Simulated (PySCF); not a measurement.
# C₄H₇BS: core binding energies at several levels of theory, part 3 of 4

PySCF 2.14.0. Atoms count from 0. The steps go on from the part before.

**7. Core-electron binding energies: HF, X2C**

Job settings and geometry (Å):

```
{"job": {"kind": "xps", "xc": "HF"}, "charge": 0, "multiplicity": 1}
B     -1.158443    -0.885636     0.395111
C     -0.574908     0.139818    -0.635452
C      0.605281    -0.791547    -0.466032
C      1.473979    -0.364184     0.486668
S      1.174895     1.219957     1.116623
C     -0.148199     1.513372    -0.131828
H     -1.113235    -0.652382     1.579172
H     -1.664929    -1.906725    -0.009495
H     -0.994058     0.148901    -1.649119
H      0.733993    -1.727489    -1.010115
H      2.336815    -0.924016     0.855516
H     -0.962594     2.061282     0.361962
H      0.276303     2.147851    -0.927047
```

Method: delta-SCF UKS HF, pcX-2 on the ionised atom, pcseg-1 elsewhere, spin-free X2C.

The program printed:

```text
ground state, core basis on atom 0 (B), 154 functions
  cycle   1  E = -578.57652357  |g| = 4.90e-01
  cycle   2  E = -578.65538483  |g| = 2.47e-01
  cycle   3  E = -578.67180728  |g| = 6.94e-02
  cycle   4  E = -578.67402198  |g| = 1.09e-02
  cycle   5  E = -578.67411513  |g| = 4.90e-03
  cycle   6  E = -578.67413656  |g| = 2.10e-03
  cycle   7  E = -578.67414153  |g| = 6.92e-04
  cycle   8  E = -578.67414222  |g| = 3.29e-04
  E(ground) = -578.67414222 Eh
hole in B 1s of atom 0
  cycle   1  E = -571.08672579  |g| = 1.15e+00
  cycle   2  E = -571.27808041  |g| = 6.93e-01
  cycle   3  E = -571.49697797  |g| = 1.66e-01
  cycle   4  E = -571.51296201  |g| = 4.08e-02
  cycle   5  E = -571.51455330  |g| = 2.03e-02
  cycle   6  E = -571.51560277  |g| = 1.57e-02
  cycle   7  E = -571.51664283  |g| = 1.39e-02
  cycle   8  E = -571.51774009  |g| = 1.35e-02
  cycle   9  E = -571.51903641  |g| = 1.31e-02
  cycle  10  E = -571.52250935  |g| = 9.96e-03
  cycle  11  E = -571.52346812  |g| = 5.75e-03
  cycle  12  E = -571.52312887  |g| = 6.11e-03
  cycle  13  E = -571.52356299  |g| = 3.35e-03
  cycle  14  E = -571.52347344  |g| = 4.04e-03
  cycle  15  E = -571.52359798  |g| = 2.17e-03
  cycle  16  E = -571.52364089  |g| = 9.66e-04
  cycle  17  E = -571.52364594  |g| = 7.59e-04
  cycle  18  E = -571.52364915  |g| = 4.20e-04
  E(ion) = -571.52364915 Eh   <S^2> = 1.2807   hole on atom = 1.000   binding energy = 194.575 eV
ground state, core basis on atom 1 (C), 154 functions
  cycle   1  E = -578.68429392  |g| = 2.86e-02
  cycle   2  E = -578.68439766  |g| = 5.38e-03
  cycle   3  E = -578.68440424  |g| = 2.91e-03
  cycle   4  E = -578.68440651  |g| = 4.27e-04
  E(ground) = -578.68440651 Eh
hole in C 1s of atom 1
  cycle   1  E = -567.45039267  |g| = 1.51e+00
  cycle   2  E = -567.76476408  |g| = 8.47e-01
  cycle   3  E = -568.01037783  |g| = 1.25e-01
  cycle   4  E = -568.01742698  |g| = 2.85e-02
  cycle   5  E = -568.01805100  |g| = 1.59e-02
  cycle   6  E = -568.01842542  |g| = 9.02e-03
  cycle   7  E = -568.01863099  |g| = 2.94e-03
  cycle   8  E = -568.01865313  |g| = 1.36e-03
  cycle   9  E = -568.01865869  |g| = 1.03e-03
  cycle  10  E = -568.01866350  |g| = 8.78e-04
  cycle  11  E = -568.01866953  |g| = 7.46e-04
  cycle  12  E = -568.01867756  |g| = 5.43e-04
  cycle  13  E = -568.01868321  |g| = 3.23e-04
  E(ion) = -568.01868321 Eh   <S^2> = 0.7875   hole on atom = 1.000   binding energy = 290.229 eV
ground state, core basis on atom 2 (C), 154 functions
  cycle   1  E = -578.68560751  |g| = 2.93e-02
  cycle   2  E = -578.68572207  |g| = 6.10e-03
  cycle   3  E = -578.68573197  |g| = 2.96e-03
  cycle   4  E = -578.68573440  |g| = 4.63e-04
  E(ground) = -578.68573440 Eh
hole in C 1s of atom 2
  cycle   1  E = -567.42747402  |g| = 1.51e+00
  cycle   2  E = -567.67562398  |g| = 9.73e-01
  cycle   3  E = -568.00439499  |g| = 1.38e-01
  cycle   4  E = -568.01451093  |g| = 3.29e-02
  cycle   5  E = -568.01575249  |g| = 1.92e-02
  cycle   6  E = -568.01658404  |g| = 1.15e-02
  cycle   7  E = -568.01701950  |g| = 6.85e-03
  cycle   8  E = -568.01722517  |g| = 4.76e-03
  cycle   9  E = -568.01734074  |g| = 2.26e-03
  cycle  10  E = -568.01737785  |g| = 9.75e-04
  cycle  11  E = -568.01738272  |g| = 4.70e-04
  E(ion) = -568.01738272 Eh   <S^2> = 0.8413   hole on atom = 1.000   binding energy = 290.301 eV
ground state, core basis on atom 3 (C), 154 functions
  cycle   1  E = -578.68518748  |g| = 2.99e-02
  cycle   2  E = -578.68529856  |g| = 9.15e-03
  cycle   3  E = -578.68531557  |g| = 4.52e-03
  cycle   4  E = -578.68532076  |g| = 4.10e-04
  E(ground) = -578.68532076 Eh
hole in C 1s of atom 3
  cycle   1  E = -567.38310303  |g| = 1.50e+00
  cycle   2  E = -567.59441906  |g| = 1.04e+00
  cycle   3  E = -567.96676238  |g| = 1.51e-01
  cycle   4  E = -567.97957050  |g| = 4.91e-02
  cycle   5  E = -567.98178429  |g| = 2.80e-02
  cycle   6  E = -567.98396720  |g| = 2.17e-02
  cycle   7  E = -567.98639910  |g| = 1.84e-02
  cycle   8  E = -567.98845753  |g| = 1.61e-02
  cycle   9  E = -567.99170879  |g| = 1.02e-02
  cycle  10  E = -567.99235762  |g| = 4.32e-03
  cycle  11  E = -567.99239607  |g| = 2.42e-03
  cycle  12  E = -567.99242595  |g| = 1.28e-03
  cycle  13  E = -567.99242835  |g| = 7.91e-04
  cycle  14  E = -567.99242963  |g| = 6.98e-04
  cycle  15  E = -567.99243212  |g| = 2.17e-04
  E(ion) = -567.99243212 Eh   <S^2> = 1.2094   hole on atom = 1.000   binding energy = 290.968 eV
ground state, core basis on atom 4 (S), 165 functions
  cycle   1  E = -578.81996298  |g| = 1.00e-01
  cycle   2  E = -578.82023449  |g| = 1.15e-02
  cycle   3  E = -578.82025527  |g| = 4.63e-03
  cycle   4  E = -578.82026048  |g| = 1.24e-03
  cycle   5  E = -578.82026129  |g| = 5.00e-04
  cycle   6  E = -578.82026143  |g| = 1.28e-04
  E(ground) = -578.82026143 Eh
hole in S 1s of atom 4
  cycle   1  E = -486.56382997  |g| = 5.05e+00
  cycle   2  E = -487.57797992  |g| = 1.16e+00
  cycle   3  E = -487.73784751  |g| = 1.67e-01
  cycle   4  E = -487.74796935  |g| = 5.19e-02
  cycle   5  E = -487.74926986  |g| = 1.05e-02
  cycle   6  E = -487.74937126  |g| = 4.95e-03
  cycle   7  E = -487.74940457  |g| = 2.10e-03
  cycle   8  E = -487.74941372  |g| = 1.19e-03
  cycle   9  E = -487.74941673  |g| = 4.82e-04
  E(ion) = -487.74941673 Eh   <S^2> = 0.7541   hole on atom = 1.000   binding energy = 2478.164 eV
hole in S 2p of atom 4
  cycle   1  E = -572.17016208  |g| = 1.49e+00
  cycle   2  E = -572.51928520  |g| = 5.74e-01
  cycle   3  E = -572.59671767  |g| = 6.12e-02
  cycle   4  E = -572.59888510  |g| = 3.35e-02
  cycle   5  E = -572.59954999  |g| = 9.85e-03
  cycle   6  E = -572.59971605  |g| = 5.96e-03
  cycle   7  E = -572.59979377  |g| = 2.72e-03
  cycle   8  E = -572.59981281  |g| = 1.61e-03
  cycle   9  E = -572.59982167  |g| = 1.15e-03
  cycle  10  E = -572.59982774  |g| = 1.09e-03
  cycle  11  E = -572.59983065  |g| = 1.10e-03
  cycle  12  E = -572.59981989  |g| = 1.04e-03
  cycle  13  E = -572.59978653  |g| = 7.70e-04
  cycle  14  E = -572.59976120  |g| = 4.25e-04
  cycle  15  E = -572.59975712  |g| = 2.15e-04
  E(ion) = -572.59975712 Eh   <S^2> = 0.7709   hole on atom = 1.001   binding energy = 169.269 eV
  2p3/2 = 168.854 eV   2p1/2 = 170.038 eV
ground state, core basis on atom 5 (C), 154 functions
  cycle   1  E = -578.68396947  |g| = 2.89e-02
  cycle   2  E = -578.68410000  |g| = 6.61e-03
  cycle   3  E = -578.68411164  |g| = 3.41e-03
  cycle   4  E = -578.68411529  |g| = 7.11e-04
  cycle   5  E = -578.68411559  |g| = 2.53e-04
  E(ground) = -578.68411559 Eh
hole in C 1s of atom 5
  cycle   1  E = -567.40661464  |g| = 1.50e+00
  cycle   2  E = -567.69538721  |g| = 8.95e-01
  cycle   3  E = -567.97048262  |g| = 1.31e-01
  cycle   4  E = -567.97858773  |g| = 2.77e-02
  cycle   5  E = -567.97945137  |g| = 1.83e-02
  cycle   6  E = -567.97998742  |g| = 1.20e-02
  cycle   7  E = -567.98043824  |g| = 5.39e-03
  cycle   8  E = -567.98054643  |g| = 2.40e-03
  cycle   9  E = -567.98056432  |g| = 1.38e-03
  cycle  10  E = -567.98057149  |g| = 7.79e-04
  cycle  11  E = -567.98057407  |g| = 4.72e-04
  E(ion) = -567.98057407 Eh   <S^2> = 0.8100   hole on atom = 1.000   binding energy = 291.258 eV
```

It took 43 s on 1 thread of Arm Neoverse V2, shared host; peak memory 0.63 GiB.

The holes in one table. −ε is the ground-state orbital energy:

```tsv
hole	stands for	environment	ΔSCF (eV; 2p as the shell's mean)	−ε (eV)	⟨S²⟩
B1s on B0	B0	boron bonded to C, 2 H	194.57 (doubtful)	206.5	1.281
C1s on C1	C1	allylic sp3 CH bonded to B	290.23	305.7	0.787
C1s on C2	C2	alkene CH	290.30	306.3	0.841
C1s on C3	C3	alkene CH	290.97 (doubtful)	307.5	1.209
S1s on S4	S4	sulfide sulfur	2478.16	2510.4	0.754
S2p on S4	S4	sulfide sulfur	169.25	180.9	0.771
C1s on C5	C5	sp3 CH2 bonded to S	291.26	306.9	0.810
```

Doubtful: the ion did not converge, its hole moved, or its ⟨S²⟩ is well above 0.75.

With the spin-orbit splitting: S4 2p3/2 168.85, 2p1/2 170.04 eV. The table gives each 2p level as the mean over the whole 2p shell (two parts 2p3/2, one part 2p1/2), which differs a little from the single hole in the log.

**8. X-ray photoelectron lines: SCAN, X2C**

Settings changed since step 7:

```diff
@@ -1,2 +1,2 @@
-{"job": {"kind": "xps", "xc": "HF"}, "charge": 0, "multiplicity": 1}
+{"job": {"kind": "xps", "basis": "pcX-1"}, "charge": 0, "multiplicity": 1}
 B     -1.158443    -0.885636     0.395111
```

With the program's defaults for keys left out, this is: delta-SCF UKS SCAN, pcX-1 on the ionised atom, pcseg-1 elsewhere, spin-free X2C.

The program printed:

```text
ground state, core basis on atom 0 (B), 133 functions
  cycle   1  E = -580.48755673  |g| = 3.89e-01
  cycle   2  E = -580.39459066  |g| = 6.69e-01
  cycle   3  E = -580.52609911  |g| = 1.72e-01
  cycle   4  E = -580.53516662  |g| = 4.87e-02
  cycle   5  E = -580.53579477  |g| = 1.46e-02
  cycle   6  E = -580.53584062  |g| = 6.85e-03
  cycle   7  E = -580.53585471  |g| = 1.91e-03
  cycle   8  E = -580.53585543  |g| = 1.03e-03
  cycle   9  E = -580.53585497  |g| = 2.19e-04
  E(ground) = -580.56092220 Eh
hole in B 1s of atom 0
  cycle   1  E = -572.95338897  |g| = 1.17e+00
  cycle   2  E = -571.45064094  |g| = 1.84e+00
  cycle   3  E = -573.16242446  |g| = 5.40e-01
  cycle   4  E = -573.23482350  |g| = 4.39e-01
  cycle   5  E = -573.37287493  |g| = 1.53e-01
  cycle   6  E = -573.38307073  |g| = 8.66e-02
  cycle   7  E = -573.38790813  |g| = 2.79e-02
  cycle   8  E = -573.38854593  |g| = 1.62e-02
  cycle   9  E = -573.38886698  |g| = 9.75e-03
  cycle  10  E = -573.38905537  |g| = 5.15e-03
  cycle  11  E = -573.38908923  |g| = 2.52e-03
  cycle  12  E = -573.38909440  |g| = 1.30e-03
  cycle  13  E = -573.38909478  |g| = 5.68e-04
  cycle  14  E = -573.38909642  |g| = 2.44e-04
  E(ion) = -573.41440175 Eh   <S^2> = 0.9489   hole on atom = 1.000   binding energy = 194.467 eV
ground state, core basis on atom 1 (C), 133 functions
  cycle   1  E = -580.53718043  |g| = 3.15e-02
  cycle   2  E = -580.53699227  |g| = 3.94e-02
  cycle   3  E = -580.53734567  |g| = 6.91e-03
  cycle   4  E = -580.53734205  |g| = 7.55e-03
  cycle   5  E = -580.53735975  |g| = 8.74e-04
  cycle   6  E = -580.53736005  |g| = 2.54e-04
  E(ground) = -580.56114287 Eh
hole in C 1s of atom 1
  cycle   1  E = -569.28750339  |g| = 1.52e+00
  cycle   2  E = -568.28543059  |g| = 2.00e+00
  cycle   3  E = -569.73204244  |g| = 4.84e-01
  cycle   4  E = -569.76569968  |g| = 3.77e-01
  cycle   5  E = -569.85926171  |g| = 7.80e-02
  cycle   6  E = -569.86121230  |g| = 4.62e-02
  cycle   7  E = -569.86247331  |g| = 9.65e-03
  cycle   8  E = -569.86252355  |g| = 3.92e-03
  cycle   9  E = -569.86253479  |g| = 1.83e-03
  cycle  10  E = -569.86253846  |g| = 8.40e-04
  cycle  11  E = -569.86253955  |g| = 4.50e-04
  E(ion) = -569.88543094 Eh   <S^2> = 0.7686   hole on atom = 1.000   binding energy = 290.501 eV
ground state, core basis on atom 2 (C), 133 functions
  cycle   1  E = -580.53775370  |g| = 4.63e-02
  cycle   2  E = -580.53706151  |g| = 6.82e-02
  cycle   3  E = -580.53817665  |g| = 1.25e-02
  cycle   4  E = -580.53821183  |g| = 7.22e-03
  cycle   5  E = -580.53822730  |g| = 1.83e-03
  cycle   6  E = -580.53822775  |g| = 5.31e-04
  cycle   7  E = -580.53822920  |g| = 1.29e-04
  E(ground) = -580.56208668 Eh
hole in C 1s of atom 2
  cycle   1  E = -569.26798876  |g| = 1.52e+00
  cycle   2  E = -567.75625496  |g| = 2.21e+00
  cycle   3  E = -569.62196750  |g| = 6.15e-01
  cycle   4  E = -569.63827389  |g| = 5.79e-01
  cycle   5  E = -569.85302053  |g| = 1.01e-01
  cycle   6  E = -569.85791925  |g| = 2.72e-02
  cycle   7  E = -569.85822522  |g| = 1.53e-02
  cycle   8  E = -569.85838109  |g| = 4.42e-03
  cycle   9  E = -569.85839933  |g| = 2.96e-03
  cycle  10  E = -569.85840793  |g| = 1.62e-03
  cycle  11  E = -569.85841303  |g| = 8.67e-04
  cycle  12  E = -569.85841487  |g| = 3.94e-04
  E(ion) = -569.88191146 Eh   <S^2> = 0.7830   hole on atom = 1.000   binding energy = 290.622 eV
ground state, core basis on atom 3 (C), 133 functions
  cycle   1  E = -580.53643480  |g| = 5.37e-02
  cycle   2  E = -580.53346126  |g| = 1.15e-01
  cycle   3  E = -580.53704881  |g| = 1.43e-02
  cycle   4  E = -580.53711082  |g| = 6.09e-03
  cycle   5  E = -580.53712200  |g| = 1.37e-03
  cycle   6  E = -580.53712175  |g| = 5.94e-04
  cycle   7  E = -580.53712188  |g| = 1.62e-04
  E(ground) = -580.56110558 Eh
hole in C 1s of atom 3
  cycle   1  E = -569.23190667  |g| = 1.52e+00
  cycle   2  E = -567.66301473  |g| = 2.24e+00
  cycle   3  E = -569.62681434  |g| = 5.92e-01
  cycle   4  E = -569.66247355  |g| = 4.95e-01
  cycle   5  E = -569.76640839  |g| = 2.92e-01
  cycle   6  E = -569.81842130  |g| = 1.23e-01
  cycle   7  E = -569.82840103  |g| = 2.86e-02
  cycle   8  E = -569.82915754  |g| = 1.28e-02
  cycle   9  E = -569.82944932  |g| = 9.00e-03
  cycle  10  E = -569.82977977  |g| = 5.91e-03
  cycle  11  E = -569.82988415  |g| = 2.96e-03
  cycle  12  E = -569.82989420  |g| = 1.75e-03
  cycle  13  E = -569.82989763  |g| = 8.55e-04
  cycle  14  E = -569.82989765  |g| = 2.67e-04
  E(ion) = -569.85403289 Eh   <S^2> = 0.9077   hole on atom = 1.000   binding energy = 291.354 eV
ground state, core basis on atom 4 (S), 145 functions
  cycle   1  E = -580.68217546  |g| = 2.64e-01
  cycle   2  E = -580.68092895  |g| = 8.21e-02
  cycle   3  E = -580.67756956  |g| = 1.37e-01
  cycle   4  E = -580.68278184  |g| = 1.32e-02
  cycle   5  E = -580.68281601  |g| = 9.32e-03
  cycle   6  E = -580.68283992  |g| = 1.98e-03
  cycle   7  E = -580.68284030  |g| = 2.36e-04
  E(ground) = -580.69073404 Eh
hole in S 1s of atom 4
  cycle   1  E = -488.42482538  |g| = 5.08e+00
  cycle   2  E = -486.72863072  |g| = 2.60e+00
  cycle   3  E = -478.60103699  |g| = 3.23e+00
  cycle   4  E = -489.61212184  |g| = 2.51e-01
  cycle   5  E = -489.61519398  |g| = 2.29e-01
  cycle   6  E = -489.64330932  |g| = 5.45e-02
  cycle   7  E = -489.64449963  |g| = 2.70e-02
  cycle   8  E = -489.64486788  |g| = 9.06e-03
  cycle   9  E = -489.64490491  |g| = 3.83e-03
  cycle  10  E = -489.64491332  |g| = 7.72e-04
  cycle  11  E = -489.64491386  |g| = 1.93e-04
  E(ion) = -489.64611748 Eh   <S^2> = 0.7515   hole on atom = 1.000   binding energy = 2477.450 eV
hole in S 2p of atom 4
  cycle   1  E = -573.98256977  |g| = 1.52e+00
  cycle   2  E = -572.27448462  |g| = 1.87e+00
  cycle   3  E = -573.74900063  |g| = 9.37e-01
  cycle   4  E = -574.39611466  |g| = 2.43e-01
  cycle   5  E = -574.40346061  |g| = 2.17e-01
  cycle   6  E = -574.42866490  |g| = 4.74e-02
  cycle   7  E = -574.42988166  |g| = 1.36e-02
  cycle   8  E = -574.42997334  |g| = 5.45e-03
  cycle   9  E = -574.42998991  |g| = 2.21e-03
  cycle  10  E = -574.42999283  |g| = 8.40e-04
  cycle  11  E = -574.42999308  |g| = 6.19e-04
  cycle  12  E = -574.42999406  |g| = 4.71e-04
  E(ion) = -574.44601035 Eh   <S^2> = 0.7537   hole on atom = 1.001   binding energy = 169.928 eV
  2p3/2 = 169.708 eV   2p1/2 = 170.956 eV
ground state, core basis on atom 5 (C), 133 functions
  cycle   1  E = -580.53614387  |g| = 5.38e-02
  cycle   2  E = -580.53428921  |g| = 9.26e-02
  cycle   3  E = -580.53674230  |g| = 1.91e-02
  cycle   4  E = -580.53684775  |g| = 6.85e-03
  cycle   5  E = -580.53685893  |g| = 2.18e-03
  cycle   6  E = -580.53686177  |g| = 6.73e-04
  cycle   7  E = -580.53686019  |g| = 1.57e-04
  E(ground) = -580.56029980 Eh
hole in C 1s of atom 5
  cycle   1  E = -569.24858561  |g| = 1.51e+00
  cycle   2  E = -568.13399741  |g| = 2.05e+00
  cycle   3  E = -569.73203340  |g| = 4.35e-01
  cycle   4  E = -569.79028016  |g| = 2.34e-01
  cycle   5  E = -569.81378095  |g| = 1.36e-01
  cycle   6  E = -569.82409655  |g| = 3.19e-02
  cycle   7  E = -569.82461740  |g| = 1.14e-02
  cycle   8  E = -569.82469442  |g| = 4.51e-03
  cycle   9  E = -569.82471317  |g| = 2.07e-03
  cycle  10  E = -569.82471722  |g| = 1.11e-03
  cycle  11  E = -569.82471951  |g| = 4.01e-04
  E(ion) = -569.84900851 Eh   <S^2> = 0.7761   hole on atom = 1.000   binding energy = 291.469 eV
```

Wall time 55 s (1 thread of Arm Neoverse V2, shared host); peak memory 0.54 GiB.

Binding energies by hole, beside the orbital energy of the ground state; the difference holds orbital relaxation and, for a density functional, its self-interaction error:

```tsv
hole	stands for	environment	ΔSCF (eV; 2p as the shell's mean)	−ε (eV)	⟨S²⟩
B1s on B0	B0	boron bonded to C, 2 H	194.47 (doubtful)	179.4	0.949
C1s on C1	C1	allylic sp3 CH bonded to B	290.50	273.8	0.769
C1s on C2	C2	alkene CH	290.62	274.3	0.783
C1s on C3	C3	alkene CH	291.35 (doubtful)	275.3	0.908
S1s on S4	S4	sulfide sulfur	2477.45	2415.5	0.752
S2p on S4	S4	sulfide sulfur	170.12	158.7	0.754
C1s on C5	C5	sp3 CH2 bonded to S	291.47	274.8	0.776
```

Doubtful: the ion did not converge, its hole moved, or its ⟨S²⟩ is well above 0.75.

With the spin-orbit splitting: S4 2p3/2 169.71, 2p1/2 170.96 eV. The table gives each 2p level as the mean over the whole 2p shell (two parts 2p3/2, one part 2p1/2), which differs a little from the single hole in the log.

(Continued in part 4 of 4.)
